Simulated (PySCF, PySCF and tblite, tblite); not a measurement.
# C₃H₁₃NOSi₂: a path driven as pyramidal inversion, and NMR exchange, part 2 of 2

PySCF and tblite. Atoms count from 0. The steps go on from the part before.

## 8. Shieldings, end: CAM-B3LYP/pcSseg-1

The job: settings as JSON, then the geometry in Å.

```
{"job": {"kind": "nmr", "xc": "CAM-B3LYP", "basis": "pcSseg-1", "pop": false}, "charge": 0, "multiplicity": 1}
C     -3.902658    -0.669770    -0.445035
O     -2.718993    -0.212154     0.129153
Si    -1.210496    -0.732952    -0.180249
C     -0.175740     0.380871     0.940249
C      1.296772    -0.010391     1.001136
Si     2.269999     0.334877    -0.588758
N      3.893105    -0.135896    -0.239354
H     -3.877533    -0.556671    -1.531451
H     -4.064550    -1.724800    -0.211234
H     -4.727298    -0.081455    -0.040811
H     -1.074561    -2.156067     0.165017
H     -0.903792    -0.588774    -1.608915
H     -0.598455     0.346741     1.948589
H     -0.258937     1.419058     0.613489
H      1.376707    -1.068977     1.251708
H      1.771616     0.532122     1.824563
H      2.098504     1.754627    -0.953393
H      1.879759    -0.511749    -1.714897
H      4.315227     0.159684     0.626077
H      4.575169    -0.096143    -0.978492
```

Log:

```text
coarse grid: 16720 points
cycle   1  E = -830.8173381489  dE =  6.392e-01  |g| = 8.063e-01  |ddm| = 3.798e+00
cycle   2  E = -830.7610501327  dE =  5.629e-02  |g| = 1.008e+00  |ddm| = 1.370e+00
cycle   3  E = -830.9414414121  dE = -1.804e-01  |g| = 7.913e-02  |ddm| = 8.194e-01
cycle   4  E = -830.9423011902  dE = -8.598e-04  |g| = 4.215e-02  |ddm| = 8.309e-02
cycle   5  E = -830.9426737952  dE = -3.726e-04  |g| = 6.422e-03  |ddm| = 3.646e-02
cycle   6  E = -830.9426814316  dE = -7.636e-06  |g| = 1.877e-03  |ddm| = 6.079e-03
final grid: 149512 points
cycle   7  E = -830.9992142397  dE = -2.276e-05  |g| = 5.596e-03  |ddm| = 1.273e-02
cycle   8  E = -830.9992130370  dE =  1.203e-06  |g| = 6.235e-03  |ddm| = 8.093e-03
cycle   9  E = -830.9992204158  dE = -7.379e-06  |g| = 4.738e-04  |ddm| = 4.203e-03
cycle  10  E = -830.9992204569  dE = -4.111e-08  |g| = 1.456e-04  |ddm| = 4.955e-04
cycle  11  E = -830.9992204608  dE = -3.914e-09  |g| = 6.042e-05  |ddm| = 1.660e-04
cycle  12  E = -830.9992204615  dE = -6.257e-10  |g| = 1.132e-05  |ddm| = 4.543e-05
converged SCF energy = -830.9992204615

GIAO shielding tensors (ppm)
atom      isotropic    diamagn.    paramagn.     s11        s22        s33       span
  0 C      130.731     238.137    -107.405    103.362    104.533    184.299     80.937
  1 O      339.298     402.110     -62.813    297.450    358.428    362.015     64.565
  2 Si     356.420     882.100    -525.680    304.837    334.304    430.120    125.283
  3 C      175.816     253.607     -77.791    163.431    172.242    191.774     28.343
  4 C      177.333     252.576     -75.243    166.875    173.946    191.178     24.303
  5 Si     372.517     879.249    -506.732    335.177    358.358    424.016     88.839
  6 N      260.242     312.637     -52.395    223.424    259.998    297.306     73.882
  7 H       28.127      27.657       0.470     24.031     25.889     34.462     10.430
  8 H       28.080      26.848       1.232     23.974     25.712     34.553     10.579
  9 H       27.766      26.490       1.277     23.314     25.560     34.424     11.110
 10 H       27.139      32.061      -4.922     23.813     26.527     31.076      7.263
 11 H       27.041      32.624      -5.583     23.186     27.133     30.803      7.617
 12 H       30.465      32.832      -2.367     24.778     29.744     36.873     12.095
 13 H       30.743      34.342      -3.599     25.984     30.514     35.731      9.746
 14 H       30.892      33.103      -2.211     25.903     30.757     36.016     10.112
 15 H       30.751      31.837      -1.086     25.145     30.068     37.042     11.898
 16 H       27.058      30.855      -3.797     23.174     26.434     31.565      8.391
 17 H       27.263      31.135      -3.871     23.355     27.048     31.387      8.033
 18 H       31.994      29.437       2.557     24.321     29.457     42.205     17.884
 19 H       31.862      27.566       4.296     24.032     27.376     44.177     20.145
```

Wall time 37 s (1 thread of Arm Neoverse V2, shared host); peak memory 1 GiB.

This run: HOMO -8.60 eV, LUMO 1.55 eV; dipole 0.45 D.

## 9. Barriers, rates and exchange

The job: settings as JSON, then the geometry in Å.

```
{"job": {"smiles": "CO[SiH2]CC[SiH2]N", "charge": 0, "mult": 1, "motion": "inversion", "what": "nitrogen", "atoms": [6], "drives": [{"terms": [["t", [19, 5, 18, 6], 0.3333333333333333], ["t", [5, 18, 19, 6], 0.3333333333333333], ["t", [18, 19, 5, 6], 0.3333333333333333]], "neg": true, "n": 8}], "study": "path", "level": {"kind": "nmr", "xc": "CAM-B3LYP", "basis": "pcSseg-1"}, "fields": [270, 400, 500], "first": 3, "seed": 215, "kind": "path"}, "charge": 0, "multiplicity": 1}
C     -3.909268    -0.662589    -0.422865
O     -2.719758    -0.205087     0.138587
Si    -1.213765    -0.719197    -0.190925
C     -0.168971     0.393435     0.921641
C      1.300664    -0.006860     0.993760
Si     2.279267     0.297482    -0.601356
N      3.939537     0.208925    -0.135389
H     -3.880917    -0.588598    -1.512524
H     -4.087891    -1.706142    -0.152334
H     -4.724973    -0.047451    -0.041000
H     -1.068538    -2.144744     0.145054
H     -0.927060    -0.570460    -1.623418
H     -0.595499     0.373258     1.928737
H     -0.240046     1.428939     0.584478
H      1.366725    -1.060168     1.274250
H      1.782086     0.554406     1.799292
H      2.112732     1.660883    -1.109835
H      1.873591    -0.669839    -1.634645
H      4.233898    -0.537688     0.473556
H      4.643038     0.366911    -0.838102
```

Log:

```text
stationary points (kcal/mol above the start)
  n  kind          group   xTB      DFT    lowest mode
  0  minimum      C1       0.00     0.00      25.8
  1  saddle       C1       0.68     0.16    -337.2
  2  minimum      C1      -0.04    -0.34      26.3

GFN2-xTB energies: T/K, barrier G, reaction G (kcal/mol), k forward, k back (1/s)
 150.00    -0.01    -0.04   3.26e+12   2.84e+12
 200.00    -0.00    -0.04   4.22e+12    3.8e+12
 250.00     0.01    -0.04    5.1e+12    4.7e+12
 298.15     0.03    -0.04   5.88e+12   5.47e+12
 350.00     0.07    -0.04   6.62e+12   6.23e+12
 400.00     0.11    -0.04   7.27e+12   6.87e+12
 500.00     0.22    -0.05   8.36e+12   7.97e+12

CAM-B3LYP/pcSseg-1 + D3(BJ) energies: T/K, barrier G, reaction G (kcal/mol), k forward, k back (1/s)
 150.00    -0.54    -0.35   1.89e+13   5.86e+12
 200.00    -0.53    -0.35   1.57e+13   6.55e+12
 250.00    -0.51    -0.35   1.46e+13   7.25e+12
 298.15    -0.49    -0.35   1.42e+13   7.88e+12
 350.00    -0.46    -0.35   1.41e+13   8.49e+12
 400.00    -0.41    -0.35    1.4e+13   9.02e+12
 500.00    -0.30    -0.35   1.42e+13   9.91e+12
```

Barriers by level (kcal/mol; entropies in cal/(mol K)). Zero-point and thermal terms come from xTB in every row. ΔG‡ leaves symmetry out; the rate counts one path; effective ΔG‡, where given, is the barrier that would give that rate by Eyring's equation alone:

| level | ΔE‡ | with zero-point | ΔH‡ | ΔS‡ | ΔG‡ (298 K) | ΔE of reaction | k at 298 K (1/s) | effective ΔG‡ |
| --- | --- | --- | --- | --- | --- | --- | --- | --- |
| GFN2-xTB | 0.68 | -0.02 | -0.14 | -0.6 | 0.03 | -0.03 | – | – |
| CAM-B3LYP/pcSseg-1 + D3(BJ) | 0.16 | -0.54 | -0.66 | -0.6 | -0.49 | -0.34 | – | – |

Where the barrier is not positive, the rates in the log have no meaning.

## 10. Results

This closing draws on all 2 parts.

| quantity | value |
| --- | --- |
| barrier (GFN2-xTB) | ΔE‡ 0.7 kcal/mol |
| xTB's saddle at CAM-B3LYP/pcSseg-1 + D3(BJ) | 0.2 kcal/mol from the start, -0.5 with zero-point energy |

No rate or coalescence follows from it.
